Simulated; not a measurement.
# SiP2: the cost of one run

Computed with an electronic-structure code (DFT PBEsol, scalar-relativistic, plane waves, PAW, unless a step's input says otherwise).

1 further run of the same task is left out (set aside as unsound or not needed). Runs told in other sessions of the task aren't counted.

### 1 The structure to begin with

It takes space group I-42d (No. 122, tetragonal). The conventional cell has a = 5.500 Å, b = 5.500 Å, c = 8.608 Å, α = 90.00°, β = 90.00°, γ = 90.00°. Around Si (site symmetry -4) lie 4 S at 2.14 Å. S (site symmetry 2) has 2 Si at 2.14 Å in its first shell of neighbours.

Structure file:

```cif
data_structure
_symmetry_space_group_name_H-M 'P 1'
_symmetry_Int_Tables_number 1
_cell_length_a 5.8010
_cell_length_b 5.8010
_cell_length_c 5.8010
_cell_angle_alpha 123.403
_cell_angle_beta 123.403
_cell_angle_gamma 84.200
_cell_volume 130.20
loop_
_atom_site_label
_atom_site_type_symbol
_atom_site_fract_x
_atom_site_fract_y
_atom_site_fract_z
_atom_site_occupancy
Si1 Si 0.00000 0.00000 0.00000 1
Si2 Si 0.75000 0.25000 0.50000 1
S1 S 0.37500 0.35029 0.47529 1
S2 S 0.64971 0.12500 0.02471 1
S3 S 0.87500 0.89971 0.52471 1
S4 S 0.10029 0.62500 0.97529 1
```

It is the result of an earlier relaxation at this level (volume 21.70 Å³/atom; gap on the mesh: 2.90 eV).

### 2 S → P: the starting cell

SiP2 starts from the relaxed positions of SiS2, with all lengths scaled by 1.008, a guess from tabulated radii.

### 3 A first look at the start (SiP2)

The input, input.yaml:

```yaml
crystal:
  lattice:
    - [-2.7722257867, 2.7722257867, 4.3389419714]
    - [2.7722257867, -2.7722257867, 4.3389419714]
    - [2.7722257867, 2.7722257867, -4.3389419714]
  atoms:
    - { symbol: Si, position: [0.0, 0.0, 0.0] }
    - { symbol: Si, position: [0.75, 0.25, 0.5] }
    - { symbol: P, position: [0.375, 0.3502909785, 0.4752909785] }
    - { symbol: P, position: [0.6497090215, 0.125, 0.0247090215] }
    - { symbol: P, position: [0.875, 0.8997090215, 0.5247090215] }
    - { symbol: P, position: [0.1002909785, 0.625, 0.9752909785] }
basis:
  ecutwfc: 420
kpoints:
  mp_grid: { grid: [6, 6, 6] }
hamiltonian:
  xc: pbesol
scf:
  occupations: { method: gaussian, width: 0.1 }
output:
  forces: true
  stress: true
  eigenvalues: true
```

Launch:

```bash
$ dft run input.yaml --threads 1 --pin off --max-ram 2560MiB --backend cpu --events-out ev --progress --plain --runs-dir out
```

Q: Estimate wall time and peak memory on 1 thread of AMD EPYC 9R45 (Zen 5), shared host.

About 2.3 s, with a peak of 0.47 GiB.
